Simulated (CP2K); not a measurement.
# SiSbH5 (SMILES [SiH3][SbH2]): a chain of runs

We compute a structure relaxation (IPEA1-xTB), then a short trajectory (IPEA1-xTB) of SiSbH5. 

The calculation is run with CP2K 2026.2.

1 further run of the same task is left out (it didn't finish).

### Step 1. The molecule

SiSbH5 has 7 atoms, charge 0, and is taken as a singlet. As SMILES, `[SiH3][SbH2]`. The shape comes from GFN2-xTB, which is rough for such elements, and wasn't checked as a minimum. The run starts from this shape.

Bond lengths: Si1–Sb2 2.534 Å, Si1–H3 1.462 Å, Si1–H4 1.462 Å, Si1–H5 1.461 Å, Sb2–H6 1.692 Å, Sb2–H7 1.692 Å. Angles: Si1–Sb2–H6 90.7°, Si1–Sb2–H7 90.7°, Sb2–Si1–H3 108.9°, Sb2–Si1–H4 108.9°, Sb2–Si1–H5 116.6°, H6–Sb2–H7 88.4°, H3–Si1–H4 107.4°, H3–Si1–H5 107.4°, H4–Si1–H5 107.4°.

### Step 2. A structure relaxation at IPEA1-xTB (run 1)

Contents of mol.inp:

```
&FORCE_EVAL
    METHOD QUICKSTEP
    &DFT
        CHARGE 0
        MULTIPLICITY 1
        &QS
            METHOD XTB
            EPS_DEFAULT 1.0E-10
            &XTB
                GFN_TYPE TBLITE
                &TBLITE
                    METHOD IPEA1
                &END TBLITE
                CHECK_ATOMIC_CHARGES F
            &END XTB
        &END QS
        &POISSON
            PERIODIC NONE
            POISSON_SOLVER ANALYTIC
        &END POISSON
        &SCF
            SCF_GUESS ATOMIC
            EPS_SCF 1.0E-07
            MAX_SCF 150
            ADDED_MOS 8
            &DIAGONALIZATION
                ALGORITHM STANDARD
            &END DIAGONALIZATION
            &MIXING
                METHOD DIRECT_P_MIXING
                ALPHA 0.4
            &END MIXING
            &SMEAR ON
                METHOD FERMI_DIRAC
                ELECTRONIC_TEMPERATURE [K] 300
            &END SMEAR
        &END SCF
        &PRINT
            &MOMENTS
                PERIODIC F
                REFERENCE COM
                MAX_MOMENT 1
            &END MOMENTS
            &MULLIKEN OFF
            &END MULLIKEN
            &HIRSHFELD OFF
            &END HIRSHFELD
        &END PRINT
    &END DFT
    &SUBSYS
        &CELL
            ABC [angstrom] 14 13.3 12.9
            PERIODIC NONE
        &END CELL
        &COORD
            Si    -0.638250    -0.507830    -0.431280
            Sb     1.152500     0.122750     1.246340
            H     -1.858410    -0.864310     0.291330
            H     -0.202260    -1.694470    -1.165980
            H     -0.996400     0.508900    -1.417390
            H      0.443140     1.643530     1.463050
            H      2.099680     0.791430     0.013930
        &END COORD
        &TOPOLOGY
            &CENTER_COORDINATES
            &END CENTER_COORDINATES
        &END TOPOLOGY
    &END SUBSYS
&END FORCE_EVAL

&MOTION
    &GEO_OPT
        OPTIMIZER BFGS
        MAX_ITER 100
        MAX_FORCE 4.5E-04
        RMS_FORCE 3.0E-04
    &END GEO_OPT
    &PRINT
        &TRAJECTORY
            &EACH
                GEO_OPT 1
            &END EACH
        &END TRAJECTORY
        &FORCES ON
            &EACH
                GEO_OPT 1
            &END EACH
        &END FORCES
        &RESTART OFF
        &END RESTART
        &RESTART_HISTORY OFF
        &END RESTART_HISTORY
    &END PRINT
&END MOTION

&GLOBAL
    PROJECT_NAME mol
    RUN_TYPE GEO_OPT
    PRINT_LEVEL LOW
&END GLOBAL
```

Command:

```bash
$ OMP_NUM_THREADS=1 cp2k.psmp mol.inp > mol.out
```

Standard output:

```text
CP2K| version string:                                       CP2K version 2026.2
[...]
 GLOBAL| Method name                                                        CP2K
[...]
 GLOBAL| Run type                                                        GEO_OPT
[...]
                             - Atoms:                                          7
[...]
                             - Spherical basis functions:                     28
[...]
 Number of electrons:                                                         14
[...]
  *** SCF run converged in    12 steps ***
[...]
 ENERGY| Total FORCE_EVAL ( QS ) energy [hartree]             -7.200076857541990
[...]
 OPT| Step number                                                              0
[...]
 OPT| Total energy [hartree]                                       -7.2000768575
[...]
 OPT| Step number                                                              9
[...]
 OPT| Total energy [hartree]                                       -7.2038667377
[...]
 OPT| Step number                                                             10
[...]
 OPT| Total energy [hartree]                                       -7.2038668701
[...]
 ***                    GEOMETRY OPTIMIZATION COMPLETED                      ***
[...]
  *** SCF run converged in     1 steps ***
[...]
  Fermi energy:                                                -0.25907080622916
[...]
 TB_DIPOLE| Moment [Debye]          1.41569793       0.39941219       1.38428518
 TB_DIPOLE| Derivative [a.u.]       0.00000000       0.00000000       0.00000000
 ENERGY| Total FORCE_EVAL ( QS ) energy [hartree]             -7.203866870115345
[...]
```

It took 0.44 s on 1 thread of Arm Neoverse V1, shared host.

The path in brief:

| step | energy from the first frame kept (eV) | largest force (eV/Å) |
| --- | --- | --- |
| 1 | 0.0000 | 1.1987 |
| 2 | -0.0304 | 0.5302 |
| 3 | -0.0378 | 0.3025 |
| 4 | -0.0406 | 0.0289 |
| 5 | -0.0408 | 0.0235 |
| 6 | -0.0412 | 0.0297 |
| 7 | -0.0415 | 0.0292 |
| 8 | -0.0416 | 0.0139 |
| 9 | -0.0417 | 0.0038 |
| 10 | -0.0417 | 0.0014 |
| 11 | -0.0417 | 0.0014 |

After the run. Bond lengths: Si1–Sb2 2.492 Å, Si1–H3 1.434 Å, Si1–H4 1.434 Å, Si1–H5 1.434 Å, Sb2–H6 1.642 Å, Sb2–H7 1.642 Å. Angles: Si1–Sb2–H6 90.0°, Si1–Sb2–H7 90.0°, Sb2–Si1–H3 113.0°, Sb2–Si1–H4 112.9°, Sb2–Si1–H5 116.4°, H6–Sb2–H7 90.8°, H3–Si1–H4 104.4°, H3–Si1–H5 104.4°, H4–Si1–H5 104.4°.

### Step 3. A short trajectory at IPEA1-xTB (NVT dynamics, thermostat CSVR) (run 2)

Contents of job.inp:

```
&GLOBAL
    PROJECT job
    RUN_TYPE MD
    PRINT_LEVEL LOW
    SEED 6751
&END
&FORCE_EVAL
    METHOD QS
    &DFT
        CHARGE 0
        MULTIPLICITY 1
        # Quickstep
        &QS
            METHOD XTB
            EPS_DEFAULT 1.0E-10
            &XTB
                GFN_TYPE TBLITE
                &TBLITE
                    METHOD IPEA1
                &END
                CHECK_ATOMIC_CHARGES F
            &END
        &END
        &POISSON
            PERIODIC NONE
            POISSON_SOLVER ANALYTIC
        &END
        # self-consistent field
        &SCF
            SCF_GUESS ATOMIC
            EPS_SCF 1.0E-07
            MAX_SCF 150
            ADDED_MOS 8
            &DIAGONALIZATION
                ALGORITHM STANDARD
            &END
            &MIXING
                METHOD DIRECT_P_MIXING
                ALPHA 0.4
            &END
            &SMEAR ON
                METHOD FERMI_DIRAC
                ELECTRONIC_TEMPERATURE [K] 300
            &END
        &END
        &PRINT
            &MOMENTS
                PERIODIC F
                REFERENCE COM
                MAX_MOMENT 1
            &END
            &MULLIKEN OFF
            &END
            &HIRSHFELD OFF
            &END
        &END
    &END
    # atoms, cell and kinds
    &SUBSYS
        # box in angstrom
        &CELL
            ABC [angstrom] 13.9 13.3 12.8
            PERIODIC NONE
        &END
        &COORD
            Si     6.277782     6.172506     6.034887
            Sb     8.043407     6.837287     7.663083
            H      5.040533     5.814831     6.666093
            H      6.633672     5.015700     5.265309
            H      5.909385     7.154190     5.055961
            H      7.304859     8.288522     7.870767
            H      8.945921     7.445310     6.434063
        &END
        &TOPOLOGY
            &CENTER_COORDINATES
            &END
        &END
    &END
&END
&MOTION
    &MD
        ENSEMBLE NVT
        STEPS 30
        TIMESTEP 0.5
        TEMPERATURE 300
        &THERMOSTAT
            TYPE CSVR
            REGION GLOBAL
            &CSVR
                TIMECON [fs] 50
            &END
        &END
    &END
    &PRINT
        &TRAJECTORY
            &EACH
                MD 1
            &END
        &END
        &FORCES ON
            &EACH
                MD 1
            &END
        &END
        &RESTART OFF
        &END
        &RESTART_HISTORY OFF
        &END
    &END
&END
```

Command:

```bash
$ OMP_NUM_THREADS=1 cp2k.psmp -i job.inp -o job.out
```

Standard output:

```text
CP2K| version string:                                       CP2K version 2026.2
[...]
 GLOBAL| Method name                                                        CP2K
[...]
 GLOBAL| Run type                                                             MD
[...]
                             - Atoms:                                          7
[...]
                             - Spherical basis functions:                     28
[...]
 Number of electrons:                                                         14
[...]
  *** SCF run converged in    12 steps ***
[...]
 ENERGY| Total FORCE_EVAL ( QS ) energy [hartree]             -7.203866870064640
[...]
 MD| Step number                                                               1
[...]
  *** SCF run converged in     9 steps ***
[...]
  Fermi energy:                                                -0.26670142081717
[...]
 TB_DIPOLE| Moment [Debye]          1.28928662       0.38989831       1.54465826
 TB_DIPOLE| Derivative [a.u.]       0.00002716       0.00001146      -0.00003179
 ENERGY| Total FORCE_EVAL ( QS ) energy [hartree]             -7.198782495286375
[...]
 MD| Temperature [K]                             166.203083           209.226115
[...]
```

Wall time 0.89 s (1 thread of Arm Neoverse V1, shared host).

The path in brief:

| step | potential energy change (eV) | largest force (eV/Å) | temperature (K) |
| --- | --- | --- | --- |
| 0 | 0.0000 | 0.0014 | 300 |
| 2 | 0.0177 | 0.6140 | 302 |
| 4 | 0.0602 | 1.1112 | 241 |
| 6 | 0.0963 | 1.2986 | 186 |
| 8 | 0.1018 | 1.0864 | 187 |
| 10 | 0.0817 | 0.9087 | 258 |
| 12 | 0.0636 | 0.6241 | 280 |
| 14 | 0.0710 | 1.1598 | 279 |
| 16 | 0.1045 | 1.8585 | 220 |
| 18 | 0.1457 | 2.3128 | 169 |
| 20 | 0.1710 | 2.4199 | 117 |
| 22 | 0.1679 | 2.1329 | 143 |
| 24 | 0.1450 | 1.6139 | 160 |
| 26 | 0.1231 | 1.4183 | 201 |
| 28 | 0.1209 | 1.0964 | 188 |
| 30 | 0.1384 | 1.1503 | 166 |

### Step 4. Results

```
                                                   quantity        value
                  run 1, IPEA1-xTB: total energy at the end  -7.20387 Eh
run 1, IPEA1-xTB: dipole moment (from atomic charges alone)       2.02 D
       run 2, IPEA1-xTB: potential energy of the last frame  -7.19878 Eh
```

**Reading.** The dipole (run 1, IPEA1-xTB) comes from point charges on the atoms alone, without atomic dipoles, so it is partial. The optimisation (run 1, IPEA1-xTB) took 10 steps and changed the energy by -0.103 eV. The run spans only 15 fs, so it is not equilibrated: the temperature averages 177 K over its second half, against 300 K at the start, as kinetic energy flows into the vibrations of a start near a minimum.
